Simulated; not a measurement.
**C2Cl3F3: energies up the ladder**

One table from this session's results is given with a row withheld; the runs are named, their logs left out.

Method: the levels named in each step.

### The starting structure

Bond lengths: F1–C2 1.336 Å, C2–F3 1.338 Å, C2–Cl4 1.775 Å, C2–C5 1.544 Å, C5–F6 1.344 Å, C5–Cl7 1.774 Å, C5–Cl8 1.769 Å. Angles: F1–C2–F3 106.7°, F1–C2–Cl4 109.6°, F1–C2–C5 110.1°, F3–C2–Cl4 109.3°, F3–C2–C5 110.6°, Cl4–C2–C5 110.4°, C2–C5–F6 109.3°, C2–C5–Cl7 109.6°, C2–C5–Cl8 109.2°, F6–C5–Cl7 108.7°, F6–C5–Cl8 109.0°, Cl7–C5–Cl8 111.0°.

Coordinates:

```xyz
8

F    -1.1808    1.2606    0.4985
C    -0.9044    0.0901   -0.0841
F    -1.4960    0.1076   -1.2835
Cl   -1.5832   -1.2325    0.8863
C     0.6230   -0.0806   -0.2347
F     0.8835   -1.2792   -0.7851
Cl    1.2616    1.1868   -1.2997
Cl    1.3780   -0.0053    1.3628
```

The first run:

File input.yaml:

```yaml
crystal:
  periodic: [false, false, false]
  atoms:
    - { symbol: F, position_ang: [-1.18079, 1.26059, 0.49855] }
    - { symbol: C, position_ang: [-0.90445, 0.0901, -0.08407] }
    - { symbol: F, position_ang: [-1.49601, 0.10762, -1.28351] }
    - { symbol: Cl, position_ang: [-1.58322, -1.23246, 0.88633] }
    - { symbol: C, position_ang: [0.623, -0.08061, -0.23473] }
    - { symbol: F, position_ang: [0.88349, -1.27924, -0.78511] }
    - { symbol: Cl, position_ang: [1.26159, 1.18682, -1.29973] }
    - { symbol: Cl, position_ang: [1.37797, -0.00525, 1.36277] }
basis:
  gaussian: { orbitals: def2-SVP }
hamiltonian:
  xc: pbe
  dispersion: d4
relax:
  f_tol: 0.03
  max_steps: 200
```

Run with:

```console
$ dft run input.yaml --threads 4 --pin off --max-ram 10240MiB --backend cpu --events-out ev --progress --plain --runs-dir out
```

Steps of the session up to this table: A rough first relaxation, PBE-D4/def2-SVP; Relaxation, PBE0-D4/def2-TZVPP; Frequencies, PBE0-D4/def2-TZVPP; Single point, PBE-D4/def2-TZVPP; Single point, r2SCAN-D4/def2-TZVPP; Single point, B3LYP-D4/def2-TZVPP; Single point, wB97M-V/def2-TZVPP; Single point, B2PLYP/def2-TZVPP; Single point, LDA/def2-TZVPP; Single point, PBE0-D4/def2-SVP; Single point, PBE-D4/def2-SVP; The cation of multiplicity 2 at the same geometry, PBE0-D4/def2-TZVPP; The cation of multiplicity 2 at the same geometry, PBE-D4/def2-TZVPP; The cation of multiplicity 2 at the same geometry, r2SCAN-D4/def2-TZVPP; The cation of multiplicity 2 at the same geometry, B3LYP-D4/def2-TZVPP; The cation of multiplicity 2 at the same geometry, wB97M-V/def2-TZVPP; The cation of multiplicity 2 at the same geometry, B2PLYP/def2-TZVPP.

One table of the session follows, with a row left open; its other results are not shown here.

```
               level  vertical ionisation energy (eV)  from B2PLYP/def2-TZVPP (eV)
   PBE-D4/def2-TZVPP                           10.772                       -0.788
r2SCAN-D4/def2-TZVPP                                ?                            ?
 B3LYP-D4/def2-TZVPP                           11.320                       -0.240
  wB97M-V/def2-TZVPP                           11.821                       +0.261
   B2PLYP/def2-TZVPP                           11.560                       +0.000
```

Estimate the missing values for r2SCAN-D4/def2-TZVPP.

As computed: vertical ionisation energy (eV): 11.074; from B2PLYP/def2-TZVPP (eV): -0.486. In the column «vertical ionisation energy (eV)» it lies between PBE-D4/def2-TZVPP (10.772) and B3LYP-D4/def2-TZVPP (11.320).

Cost: 17 timed runs behind this (inputs of 8 atoms) needed 2 s to 9.2 min of wall time each (median 24 s), on 4 threads of Arm Neoverse N1. For example: PBE-D4/def2-SVP single point, 2 s; LDA/def2-TZVPP single point, 3.1 s; B3LYP-D4/def2-TZVPP single point, 8.8 s; r2SCAN-D4/def2-TZVPP single point, 11 s; wB97M-V/def2-TZVPP single point, 24 s; PBE0-D4/def2-TZVPP vibrational analysis, 9.2 min. This isn't a like-for-like benchmark. The hosts were shared, so the times are rough. The program was a development build.
